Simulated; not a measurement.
# InCuO: what a guessed cell relaxes into, part 2 of 3

The task: take a trial cell of InCuO to zero force and stress.

DFT PBE, scalar-relativistic, plane waves, PAW. The steps go on from the part before.

## (3) Coarse relaxation

File input.yaml:

```yaml
crystal:
  lattice:
    - [3.78490183, 0.0, 0.0]
    - [-1.89245091, 3.27782113, 0.0]
    - [0.0, 0.0, 4.13158285]
  atoms:
    - { symbol: In, position: [0.66666667, 0.33333333, 0.5] }
    - { symbol: Cu, position: [0.33333333, 0.66666667, 0.5], spin: 1.0 }
    - { symbol: O, position: [0.0, 0.0, 0.0] }
basis:
  ecutwfc: 420
kpoints:
  mp_grid: { grid: [6, 6, 4] }
hamiltonian:
  xc: pbe
scf:
  occupations: { method: gaussian, width: 0.1 }
  lower_state_search: "off"
output:
  forces: true
  stress: true
  eigenvalues: true
  populations: true
magnetization:
  spin_polarized: true
relax:
  adjacent_minimum: "off"
  f_tol: 0.04
  max_steps: 70
  cell: { stress_tol: 0.4 }
```

Started as:

```console
$ dft run input.yaml --threads 1 --pin off --max-ram 2560MiB --backend cpu --events-out ev --progress --plain --runs-dir out
```

The program printed:

```text
Warning: RAYON_NUM_THREADS=1 ignored (pool sized by the plan → 1); use --threads N
Engine: dft, x86_64-unknown-linux-gnu
Pseudopotentials: kind: paw
Pseudopotential: In, paw, valence charge 13, recommended cutoff 420 eV (normal), In.paw
Pseudopotential: Cu, paw, valence charge 19, recommended cutoff 420 eV (normal), Cu.paw
Pseudopotential: O, paw, valence charge 6, recommended cutoff 420 eV (normal), O.paw
Functional definition: PBE
  parameter kappa = 0.804
  parameter beta = 0.06672455060314922
  exchange = pbe_x(kappa = kappa, mu = beta*pi^2/3)
  correlation = pbe_c(beta = beta)
Crystal: 3 atoms, lattice volume = 51.257 Å³
Basis set: ecut = 420 eV, 1009 PW (Γ), exchange–correlation on 54×54×60 points (8 copies of the dense FFT grid, shifted against one another)
Bands: 24, of which v1, the nominal top of the filled ones, is band 19 counted from 1 (18 counted from 0)
Symmetry: 12 space group operations
Space group: P-6m2 (ITA 187), of the structure as read, at distance tolerance 3.7e-5 Å
Magnetic group: BNS 187.209 (UNI 1439), of the structure as read, at distance tolerance 3.7e-5 Å
k-points: 21 of 144 (time reversal used)
Non-local potential: In, projectors of the file, l = 0: 2, l = 1: 2, l = 2: 2, l = 3: 2
Non-local potential: Cu, projectors of the file, l = 0: 3, l = 1: 2, l = 2: 3, l = 3: 1
Non-local potential: O, projectors of the file, l = 0: 2, l = 1: 2, l = 2: 1
PAW form: soft (Blöchl's): semilocal exchange-correlation on the pseudo side does not see the compensation charge
PAW one-centre angular grid: In, 590 points (default); XC on 64 Gauss nodes
PAW one-centre angular grid: Cu, 590 points (default); XC on 64 Gauss nodes
PAW one-centre angular grid: O, 110 points (default); XC on 64 Gauss nodes
Initial density: superposition of atomic densities (chi_scale 0.1, normalization cell, long waves kept (reshape's long-wave potential 0.06 eV rms))
Starting moments: Σ|m| = 1 μB on 1 of 3 sites
Initial wavefunctions: pseudopotential atomic-orbital guess
Functional: x = pbe(κ = 0.804, μ = 0.2195149727645171), c = pbe(β = 0.06672455060314922)
SCF iter   1: F=—  HF=-12786.589770 eV  |F-HF|=—  |Δ(HF+E_count)|=         —  Δρ=1.09e-1 (↑1.05e-1 ↓1.09e-1)  dr2=2.08e1  dr2_m=1.85e0  M=0.083 μB ∫|m|=0.103 μB  β_m=0.30  ethr=3.10e-3  ⟨swp⟩=5.7  Hψ=4305  notcnv=0
preconditioner: auto → Kerker (q_TF=auto, 2.596 Å⁻¹)  [metal: Δε(μ)=0.008 eV  Ē_g=13.395 eV  σ=0.100 eV  W_gap=0.05  n_scr=20 (ndim 8)  ℏωp=28.4 eV  f_vac=0.012  D(μ)=2.97/eV (n_scr^D=22)]
spin=Collinear: Kerker preconditioning applied to the charge; magnetization (m = ρ↑ − ρ↓) channel mixes plain (no charge-response kernel on spin).
SCF iter   2: F=—  HF=-12784.494740 eV  |F-HF|=—  |Δ(HF+E_count)|=    2.10e0  Δρ=6.01e-2 (↑6.01e-2 ↓3.36e-2)  dr2=5.50e-1  dr2_m=9.11e-1  M=0.054 μB ∫|m|=0.119 μB  β_m=0.30  ethr=3.10e-3  ⟨swp⟩=3.0  Hψ=2247  notcnv=0  defer=28
SCF iter   3: F=—  HF=-12784.499042 eV  |F-HF|=—  |Δ(HF+E_count)|=   4.30e-3  Δρ=3.56e-2 (↑3.56e-2 ↓3.23e-2)  dr2=1.75e-1  dr2_m=5.10e-1  M=0.050 μB ∫|m|=0.075 μB  β_m=0.30  ethr=1.45e-3  ⟨swp⟩=2.0  Hψ=1662  notcnv=0  defer=30
SCF iter   4: F=—  HF=-12784.517469 eV  |F-HF|=—  |Δ(HF+E_count)|=   1.84e-2  Δρ=2.79e-2 (↑2.79e-2 ↓2.16e-2)  dr2=8.90e-2  dr2_m=2.75e-1  M=0.040 μB ∫|m|=0.062 μB  β_m=0.30  ethr=4.61e-4  ⟨swp⟩=1.9  Hψ=1243  notcnv=0  defer=31
SCF iter   5: F=—  HF=-12784.511730 eV  |F-HF|=—  |Δ(HF+E_count)|=   5.74e-3  Δρ=1.86e-2 (↑1.76e-2 ↓1.86e-2)  dr2=1.32e-2  dr2_m=1.50e-1  M=0.031 μB ∫|m|=0.050 μB  β_m=0.30  ethr=2.34e-4  ⟨swp⟩=2.1  Hψ=1807  notcnv=0  defer=31
SCF iter   6: F=—  HF=-12784.523193 eV  |F-HF|=—  |Δ(HF+E_count)|=   1.15e-2  Δρ=1.44e-2 (↑1.24e-2 ↓1.44e-2)  dr2=1.09e-2  dr2_m=8.21e-2  M=0.024 μB ∫|m|=0.042 μB  β_m=0.30  ethr=3.48e-5  ⟨swp⟩=2.0  Hψ=1653  notcnv=0  defer=31
Mixer restart at iter 6: flushing history
spin-set hold released at iteration 6 (site moments contracting): the magnetisation degrees of freedom join the quasi-Newton model from the next iteration; the mixer history was flushed
SCF iter   7: F=—  HF=-12784.526641 eV  |F-HF|=—  |Δ(HF+E_count)|=   3.45e-3  Δρ=1.06e-2 (↑9.02e-3 ↓1.06e-2)  dr2=2.02e-3  dr2_m=4.48e-2  M=0.022 μB ∫|m|=0.034 μB  β_m=0.65  ethr=2.87e-5  ⟨swp⟩=1.6  Hψ=1087  notcnv=0  defer=29
SCF iter   8: F=—  HF=-12784.539040 eV  |F-HF|=—  |Δ(HF+E_count)|=   1.24e-2  Δρ=5.40e-3 (↑5.40e-3 ↓4.86e-3)  dr2=5.59e-2  dr2_m=7.11e-4  M=0.013 μB ∫|m|=0.017 μB  β_m=0.51  ethr=5.30e-6  ⟨swp⟩=2.0  Hψ=1801  notcnv=0  defer=28
SCF iter   9: F=—  HF=-12784.532362 eV  |F-HF|=—  |Δ(HF+E_count)|=   6.68e-3  Δρ=4.74e-4 (↑3.98e-4 ↓4.74e-4)  dr2=4.75e-4  dr2_m=7.69e-6  M=0.013 μB ∫|m|=0.015 μB  β_m=0.48  ethr=5.30e-6  ⟨swp⟩=2.0  Hψ=1827  notcnv=0  defer=28
SCF iter  10: F=—  HF=-12784.532336 eV  |F-HF|=—  |Δ(HF+E_count)|=   2.68e-5  Δρ=3.11e-4 (↑3.11e-4 ↓2.92e-4)  dr2=2.19e-4  dr2_m=4.45e-6  M=0.013 μB ∫|m|=0.015 μB  β_m=0.68  ethr=1.25e-6  ⟨swp⟩=2.0  Hψ=1311  notcnv=0  defer=28
SCF iter  11: F=—  HF=-12784.532382 eV  |F-HF|=—  |Δ(HF+E_count)|=   4.59e-5  Δρ=1.46e-4 (↑1.46e-4 ↓1.32e-4)  dr2=9.51e-5  dr2_m=1.14e-6  M=0.013 μB ∫|m|=0.015 μB  β_m=0.84  ethr=5.75e-7  ⟨swp⟩=2.1  Hψ=1178  notcnv=0  defer=28
SCF iter  12: F=—  HF=-12784.532456 eV  |F-HF|=—  |Δ(HF+E_count)|=   7.49e-5  Δρ=6.89e-5 (↑6.67e-5 ↓6.89e-5)  dr2=1.69e-5  dr2_m=1.82e-7  M=0.014 μB ∫|m|=0.016 μB  β_m=0.92  ethr=2.50e-7  ⟨swp⟩=2.0  Hψ=1333  notcnv=0  defer=28
SCF iter  13: F=—  HF=-12784.532459 eV  |F-HF|=—  |Δ(HF+E_count)|=   2.61e-6  Δρ=6.92e-5 (↑6.92e-5 ↓6.87e-5)  dr2=8.04e-6  dr2_m=1.57e-7  M=0.015 μB ∫|m|=0.017 μB  β_m=0.93  ethr=4.43e-8  ⟨swp⟩=2.1  Hψ=1319  notcnv=0  defer=28
SCF iter  14: F=—  HF=-12784.532458 eV  |F-HF|=—  |Δ(HF+E_count)|=   1.02e-6  Δρ=2.03e-5 (↑1.94e-5 ↓2.03e-5)  dr2=4.25e-8  dr2_m=1.62e-7  M=0.015 μB ∫|m|=0.017 μB  β_m=0.96  ethr=2.63e-10  ⟨swp⟩=7.1  Hψ=4665  notcnv=0
SCF iter  15: F=—  HF=-12784.532458 eV  |F-HF|=—  |Δ(HF+E_count)|=   2.13e-7  Δρ=2.03e-5 (↑2.03e-5 ↓1.77e-5)  dr2=1.69e-8  dr2_m=1.66e-7  M=0.016 μB ∫|m|=0.018 μB  β_m=0.98  ethr=1.12e-10  ⟨swp⟩=4.5  Hψ=3374  notcnv=0
SCF iter  16: F=—  HF=-12784.532458 eV  |F-HF|=—  |Δ(HF+E_count)|=   1.63e-7  Δρ=1.95e-5 (↑1.95e-5 ↓1.87e-5)  dr2=1.70e-9  dr2_m=1.70e-7  M=0.016 μB ∫|m|=0.018 μB  β_m=0.99  ethr=4.45e-11  ⟨swp⟩=4.4  Hψ=3075  notcnv=0
SCF iter  17: F=—  HF=-12784.532459 eV  |F-HF|=—  |Δ(HF+E_count)|=   1.64e-7  Δρ=1.98e-5 (↑1.84e-5 ↓1.98e-5)  dr2=1.97e-9  dr2_m=1.72e-7  M=0.016 μB ∫|m|=0.018 μB  β_m=1.00  ethr=4.48e-12  ⟨swp⟩=4.4  Hψ=3054  notcnv=0
SCF iter  18: F=—  HF=-12784.532459 eV  |F-HF|=—  |Δ(HF+E_count)|=   9.85e-8  Δρ=2.03e-5 (↑2.03e-5 ↓1.81e-5)  dr2=3.30e-9  dr2_m=1.73e-7  M=0.016 μB ∫|m|=0.019 μB  β_m=1.00  ethr=4.48e-12  ⟨swp⟩=3.6  Hψ=2761  notcnv=0
SCF iter  19: F=—  HF=-12784.532459 eV  |F-HF|=—  |Δ(HF+E_count)|=   2.92e-7  Δρ=1.99e-5 (↑1.99e-5 ↓1.86e-5)  dr2=1.06e-9  dr2_m=1.74e-7  M=0.017 μB ∫|m|=0.019 μB  β_m=0.35  ethr=4.48e-12  ⟨swp⟩=4.7  Hψ=3334  notcnv=0
SCF iter  20: F=—  HF=-12784.532458 eV  |F-HF|=—  |Δ(HF+E_count)|=   4.94e-7  Δρ=1.93e-5 (↑1.93e-5 ↓1.84e-5)  dr2=3.34e-9  dr2_m=1.66e-7  M=0.016 μB ∫|m|=0.018 μB  β_m=0.24  ethr=2.78e-12  ⟨swp⟩=4.8  Hψ=3544  notcnv=0
SCF iter  21: F=—  HF=-12784.532460 eV  |F-HF|=—  |Δ(HF+E_count)|=   1.15e-6  Δρ=1.89e-5 (↑1.89e-5 ↓1.86e-5)  dr2=4.10e-9  dr2_m=1.65e-7  M=0.018 μB ∫|m|=0.021 μB  β_m=0.19  ethr=2.78e-12  ⟨swp⟩=5.8  Hψ=4154  notcnv=0
SCF iter  22: F=—  HF=-12784.532458 eV  |F-HF|=—  |Δ(HF+E_count)|=   1.34e-6  Δρ=1.88e-5 (↑1.88e-5 ↓1.86e-5)  dr2=6.29e-9  dr2_m=1.63e-7  M=0.016 μB ∫|m|=0.018 μB  β_m=1.00  ethr=2.78e-12  ⟨swp⟩=6.0  Hψ=4193  notcnv=0
SCF iter  23: F=—  HF=-12784.532462 eV  |F-HF|=—  |Δ(HF+E_count)|=   3.41e-6  Δρ=1.72e-5 (↑1.72e-5 ↓1.37e-5)  dr2=8.58e-9  dr2_m=1.11e-7  M=0.023 μB ∫|m|=0.026 μB  β_m=0.11  ethr=2.78e-12  ⟨swp⟩=7.2  Hψ=4846  notcnv=0
iter 24 did not close the SCF: its close was put off for a magnetic moment that had not settled (scf_convergence_deferred on its scf_iter line)
SCF iter  24: F=-12784.532463 eV  HF=-12784.532463 eV  |F-HF|=1.33e-8  |Δ(HF+E_count)|=   1.30e-6  Δρ=8.90e-6 (↑8.90e-6 ↓6.67e-6)  dr2=1.38e-8  dr2_m=2.52e-8  M=0.027 μB ∫|m|=0.031 μB  β_m=0.26  ethr=2.78e-12  ⟨swp⟩=6.5  Hψ=4465  notcnv=0
SCF iter  25: F=—  HF=-12784.532456 eV  |F-HF|=—  |Δ(HF+E_count)|=   6.66e-6  Δρ=6.84e-5 (↑4.29e-5 ↓6.84e-5)  dr2=3.07e-7  dr2_m=1.43e-6  M=0.038 μB ∫|m|=0.044 μB  β_m=0.44  ethr=2.78e-12  ⟨swp⟩=5.4  Hψ=3241  notcnv=0  recentre
iter 26 did not close the SCF: its close was put off for a magnetic moment that had not settled (scf_convergence_deferred on its scf_iter line)
SCF iter  26: F=-12784.532463 eV  HF=-12784.532463 eV  |F-HF|=2.87e-9  |Δ(HF+E_count)|=   6.82e-6  Δρ=4.81e-6 (↑4.81e-6 ↓4.56e-6)  dr2=5.13e-9  dr2_m=8.32e-9  M=0.028 μB ∫|m|=0.032 μB  β_m=0.52  ethr=2.78e-12  ⟨swp⟩=2.3  Hψ=5046  notcnv=0
SCF iter  27: F=—  HF=-12784.532462 eV  |F-HF|=—  |Δ(HF+E_count)|=   8.45e-7  Δρ=2.07e-5 (↑1.36e-5 ↓2.07e-5)  dr2=2.45e-8  dr2_m=1.37e-7  M=0.033 μB ∫|m|=0.038 μB  β_m=0.76  ethr=2.78e-12  ⟨swp⟩=2.1  Hψ=4685  notcnv=0  recentre
iter 28 did not close the SCF: its close was put off for a magnetic moment that had not settled (scf_convergence_deferred on its scf_iter line)
SCF iter  28: F=-12784.532463 eV  HF=-12784.532463 eV  |F-HF|=1.26e-8  |Δ(HF+E_count)|=   6.65e-7  Δρ=1.02e-5 (↑6.76e-6 ↓1.02e-5)  dr2=6.08e-9  dr2_m=3.33e-8  M=0.031 μB ∫|m|=0.036 μB  β_m=0.88  ethr=2.78e-12  ⟨swp⟩=5.7  Hψ=4079  notcnv=0
iter 29 did not close the SCF: its close was put off for a magnetic moment that had not settled (scf_convergence_deferred on its scf_iter line)
SCF iter  29: F=-12784.532463 eV  HF=-12784.532463 eV  |F-HF|=1.86e-9  |Δ(HF+E_count)|=   2.10e-7  Δρ=3.99e-6 (↑2.63e-6 ↓3.99e-6)  dr2=1.03e-9  dr2_m=5.09e-9  M=0.030 μB ∫|m|=0.034 μB  β_m=0.94  ethr=2.78e-12  ⟨swp⟩=1.6  Hψ=3750  notcnv=0
iter 30 did not close the SCF: its close was put off for a magnetic moment that had not settled (scf_convergence_deferred on its scf_iter line)
SCF iter  30: F=-12784.532463 eV  HF=-12784.532463 eV  |F-HF|=2.96e-10  |Δ(HF+E_count)|=   3.64e-8  Δρ=1.39e-6 (↑1.01e-6 ↓1.39e-6)  dr2=6.97e-11  dr2_m=6.64e-10  M=0.029 μB ∫|m|=0.034 μB  β_m=0.93  ethr=2.71e-12  ⟨swp⟩=1.3  Hψ=3515  notcnv=0
SCF iter  31: F=-12784.532463 eV  HF=-12784.532463 eV  |F-HF|=6.73e-11  |Δ(HF+E_count)|=   5.68e-9  Δρ=2.49e-7 (↑1.59e-7 ↓2.49e-7)  dr2=6.88e-11  dr2_m=4.91e-12  M=0.029 μB ∫|m|=0.033 μB  ethr=1.00e-12  ⟨swp⟩=1.1  Hψ=3459  notcnv=0
SCF 1 converged in 31 iterations: F = -12784.532463 eV  dr2 = 6.88e-11
relax step   1: F+E_penalty+E_count = -12784.53246318 eV  Δ(F+E_penalty+E_count) = +0.000e0 eV  max|allowed force component| = 6.785e-17 eV/Å  Δτ_max = 0.0000 Å  P = +17.515 GPa  Ω = 51.257 Å³  (31 SCF iters, dr2 threshold 1.00e-7 eV, accepted)
[... from here on, the SCF cycles and remarks between the steps are left out ...]
relax step   2: F+E_penalty+E_count = -12785.55747456 eV  Δ(F+E_penalty+E_count) = -1.025e0 eV  max|allowed force component| = 4.163e-17 eV/Å  Δτ_max = 0.0000 Å  P = +6.730 GPa  Ω = 53.224 Å³  energy of the carried Pulay correction = -4.302e-3 eV  (15 SCF iters, dr2 threshold 3.00e-7 eV, accepted)
relax step   3: F+E_penalty+E_count = -12786.01346011 eV  Δ(F+E_penalty+E_count) = -4.560e-1 eV  max|allowed force component| = 1.688e-16 eV/Å  Δτ_max = 0.0000 Å  P = +2.548 GPa  Ω = 53.000 Å³  energy of the carried Pulay correction = -4.279e-3 eV  (9 SCF iters, dr2 threshold 3.00e-7 eV, accepted)
relax step   4: F+E_penalty+E_count = -12786.28911200 eV  Δ(F+E_penalty+E_count) = -2.757e-1 eV  max|allowed force component| = 2.822e-16 eV/Å  Δτ_max = 0.0000 Å  P = +0.567 GPa  Ω = 51.847 Å³  energy of the carried Pulay correction = -2.414e-3 eV  (9 SCF iters, dr2 threshold 3.00e-7 eV, accepted)
relax step   5: F+E_penalty+E_count = -12786.46084068 eV  Δ(F+E_penalty+E_count) = -1.717e-1 eV  max|allowed force component| = 2.876e-16 eV/Å  Δτ_max = 0.0000 Å  P = -0.018 GPa  Ω = 50.036 Å³  energy of the carried Pulay correction = +8.536e-4 eV  (9 SCF iters, dr2 threshold 3.00e-7 eV, accepted)
relax step   6: F+E_penalty+E_count = -12786.53484626 eV  Δ(F+E_penalty+E_count) = -7.401e-2 eV  max|allowed force component| = 1.850e-16 eV/Å  Δτ_max = 0.0000 Å  P = +0.452 GPa  Ω = 47.913 Å³  energy of the carried Pulay correction = +4.935e-3 eV  (11 SCF iters, dr2 threshold 3.00e-7 eV, accepted)
relax step   7: F+E_penalty+E_count = -12786.53504142 eV  Δ(F+E_penalty+E_count) = -1.952e-4 eV  max|allowed force component| = 2.282e-16 eV/Å  Δτ_max = 0.0000 Å  P = -0.560 GPa  Ω = 48.215 Å³  energy of the carried Pulay correction = +4.252e-3 eV  (9 SCF iters, dr2 threshold 3.00e-7 eV, accepted)
relax step   8: F+E_penalty+E_count = -12786.53627615 eV  Δ(F+E_penalty+E_count) = -1.235e-3 eV  max|allowed force component| = 3.269e-16 eV/Å  Δτ_max = 0.0000 Å  P = +0.010 GPa  Ω = 47.884 Å³  energy of the carried Pulay correction = +4.949e-3 eV  (9 SCF iters, dr2 threshold 3.00e-7 eV, accepted)
relax step   9: F+E_penalty+E_count = -12786.57690873 eV  Δ(F+E_penalty+E_count) = -4.063e-2 eV  max|allowed force component| = 3.207e-16 eV/Å  Δτ_max = 0.0000 Å  P = +1.115 GPa  Ω = 47.884 Å³  stress off target by 1.73e0 GPa  SCF on the basis re-selected at this cell (its energy is not comparable with the rows above)  (8 SCF iters)
relax step  10: F+E_penalty+E_count = -12786.57969442 eV  Δ(F+E_penalty+E_count) = -2.786e-3 eV  max|allowed force component| = 2.868e-16 eV/Å  Δτ_max = 0.0000 Å  P = +0.167 GPa  Ω = 48.254 Å³  energy of the carried Pulay correction = -7.138e-4 eV  (9 SCF iters, dr2 threshold 3.00e-7 eV, accepted)
relax step  11: F+E_penalty+E_count = -12786.58053486 eV  Δ(F+E_penalty+E_count) = -8.404e-4 eV  max|allowed force component| = 2.066e-16 eV/Å  Δτ_max = 0.0000 Å  P = +0.186 GPa  Ω = 48.254 Å³  stress off target by 3.13e-1 GPa  SCF on the basis re-selected at this cell (its energy is not comparable with the rows above)  (6 SCF iters)
basis re-selected at this cell: Δ(F+E_penalty+E_count) = -8.404e-4 eV, ΔP = +0.019 GPa vs the last step (what re-selecting the basis moved, of the pressure what is left beyond the Pulay correction that the steps carried, after the strain that the cell walked since its last selection, with what the two solves' SCF thresholds leave and, on support functions, any second-order correction that the steps lacked; it is no measure of the basis error at this ecutwfc). This SCF's stress stands 3.13e-1 GPa from its target on what of the cell is left free (relax.cell.stress_tol is 4.00e-1 GPa) and its largest allowed force component is 2.07e-16 eV/Å (relax.f_tol is 4.00e-2 eV/Å): within both
SCF converged after 6 iterations
Magnetization: 0.0000 μB (19.0000 up, 19.0000 down)
Absolute magnetization: 0.0000 μB (∫|ρ↑−ρ↓|, with the PAW one-centre terms)
Spin contamination: 0.0000 ħ² per cell (⟨S²⟩ above its minimum at these occupations)
Per-site moments (μB) at R_I (Å): [(1.2440832882092555e-7, 1.01163009413109), (6.515225873509563e-8, 1.01163009413109), (4.099751403931978e-6, 1.195429653773382)]
Free energy (F): -12786.580535 eV
Harris-Foulkes:  -12786.580535 eV  (|F-HF|=3.43e-9)
Internal energy: -12786.573961 eV  (E = F + TS)
E sigma→0 (E₀):  -12786.577248 eV
Entropy (-TS):   -0.006574 eV (-2.191 meV/atom)
Fermi energy:    9.882703 eV
--- Per-component energies (eV) ---
  E_band       = -495.319064
  E_kinetic    = 710.930790
  E_local      = -6495.479384  (includes V_loc(G=0)·N_el)
  E_nonlocal   = 815.825730
  E_hartree    = 2790.721125
  E_xc         = -375.959920
  E_vxc        = -305.049318  (∫ρ·V_xc dr)
  E_paw        = -5981.446173  (= ΣΔE_a)
  E_vpaw       = -802.991896  (= ΣTr[D̂ρ^β])
  E_aug_tail   = 0.002580  (compensation charges beyond the density's cutoff)
  E_ewald      = -4251.168707
  E_smearing   = -0.006574  (= −TS)
  E_closure    = 0.000000  (closes the sum)
  Σ components = -12786.580535   (vs F -12786.580535, Δ=0.00e0)
--- Forces (eV/Å), atoms counted from 1 ---
  atom   1  In    -0.00000000    -0.00000000     0.00000000
  atom   2  Cu     0.00000000     0.00000000    -0.00000000
  atom   3  O      0.00000000     0.00000000    -0.00000000
  max |Σ_I F_I| component: 6.48e-17 eV/Å
--- Stress (GPa, compression-positive) ---
        0.312672      -0.000000      -0.000000
       -0.000000       0.312672      -0.000000
       -0.000000      -0.000000      -0.065907
  P = ⅓ Tr σ = 0.1865 GPa (1.865 kbar)
--- Band table (eV; the first three rows and the last of 42) ---
  k-point 0 ↑: bands = ["-102.4792", "-59.9631", "-59.9631", "-59.7273", "-6.8272", "-4.8713", "-4.5747", "-4.5747", "-4.3661", "-4.3661", "3.0095", "6.2684", "6.2684", "7.0276", "7.5689", "7.5689", "8.1782", "8.1782", "8.9302", "12.7324", "12.7324", "14.4446", "18.6129", "19.6423"]
  k-point 1 ↑: bands = ["-102.4791", "-59.9629", "-59.9629", "-59.7298", "-6.6391", "-4.6220", "-4.5552", "-4.5552", "-4.4776", "-4.4776", "3.4259", "6.5309", "6.5309", "7.2589", "7.2589", "7.3403", "8.3095", "8.3095", "8.4599", "13.6099", "13.7647", "13.7647", "15.1247", "19.3552"]
  k-point 2 ↑: bands = ["-102.4790", "-59.9628", "-59.9628", "-59.7322", "-6.4370", "-4.5856", "-4.5856", "-4.5355", "-4.5355", "-4.3790", "3.9194", "6.8607", "6.8607", "6.9755", "6.9755", "8.0071", "8.3718", "8.3718", "8.6366", "9.9150", "15.3403", "15.3403", "16.5340", "18.9803"]
  k-point 20 ↓: bands = ["-102.4790", "-59.9630", "-59.9627", "-59.7322", "-6.4713", "-4.6114", "-4.5490", "-4.5376", "-4.4576", "-4.3192", "5.8521", "6.2026", "6.4423", "7.2672", "7.2791", "7.4130", "7.4172", "8.3165", "8.6145", "9.8444", "11.9516", "13.5852", "13.9878", "19.4648"]
--- Relaxed structure (9 steps of the walk, 9 accepted, 2 SCFs on fresh bases) ---
  F+E_penalty+E_count = -12786.58053486 eV   max|allowed force component| = 2.066e-16 eV/Å   (the final SCF, on the basis selected at the relaxed cell)
  cell:  # Å, volume = 48.2539 Å³
    - [4.247744779395719, -3.2397624775728534e-9, 6.959320864902879e-27]
    - [-2.1238723868921427, 3.6786548893692994, -7.90210398714592e-18]
    - [-7.140307549281667e-35, -9.960335227289358e-18, 3.0880570933276545]
  atoms:
    - { symbol: In, position: [0.6666666666666666, 0.3333333333333333, 0.5] }
    - { symbol: Cu, position: [0.3333333333333333, 0.6666666666666666, 0.5] }
    - { symbol: O, position: [3.525421914615867e-33, 3.662074709757655e-33, 6.849788954780421e-34] }
--- Löwdin populations: 3 sites ---
  site symbol       q [e]    m [muB]
     0     In     12.8465    -0.0000
     1     Cu     18.3813    -0.0000
     2      O      6.6436     0.0000
  spilling = 0.003385 (of n_electrons = 38.000000)
```

It took 41 s on 1 thread of AMD EPYC 9R45 (Zen 5), shared host; peak memory 0.41 GiB.

Step by step:

| step | E - E(step 1) (eV/cell) | largest force component (eV/Å) | pressure (GPa) | volume (Å³) |
| --- | --- | --- | --- | --- |
| 1 | 0.0000 | 0.0000 | 17.52 | 51.26 |
| 2 | -1.0250 | 0.0000 | 6.73 | 53.22 |
| 3 | -1.4810 | 0.0000 | 2.55 | 53.00 |
| 4 | -1.7566 | 0.0000 | 0.57 | 51.85 |
| 5 | -1.9284 | 0.0000 | -0.02 | 50.04 |
| 6 | -2.0024 | 0.0000 | 0.45 | 47.91 |
| 7 | -2.0026 | 0.0000 | -0.56 | 48.22 |
| 8 | -2.0038 | 0.0000 | 0.01 | 47.88 |
| 9 | -2.0444 | 0.0000 | 1.12 | 47.88 |
| 10 | -2.0472 | 0.0000 | 0.17 | 48.25 |
| 11 | -2.0481 | 0.0000 | 0.19 | 48.25 |

Step 1 is the start. Steps 9, 11 each repeat the geometry before them on a plane-wave basis chosen anew, so the energy can jump there without any move.

|  | before | after | change |
| --- | --- | --- | --- |
| a (Å) | 3.785 | 4.248 | +12.2 % |
| b (Å) | 3.785 | 4.248 | +12.2 % |
| c (Å) | 4.132 | 3.088 | -25.3 % |
| volume (Å³/atom) | 17.09 | 16.08 | -5.9 % |
| shortest distance (Å) | 2.185 | 2.452 | +12.2 % |
| space group (0.01 Å) | P-6m2 | P-6m2 | same |

The run keeps the 12 symmetry operations of the start, so it could not have lowered the symmetry.

Per atom:

```
atom  Löwdin electrons
 In1             12.85
 Cu2             18.38
  O3              6.64
```

(Continued in part 3 of 3.)
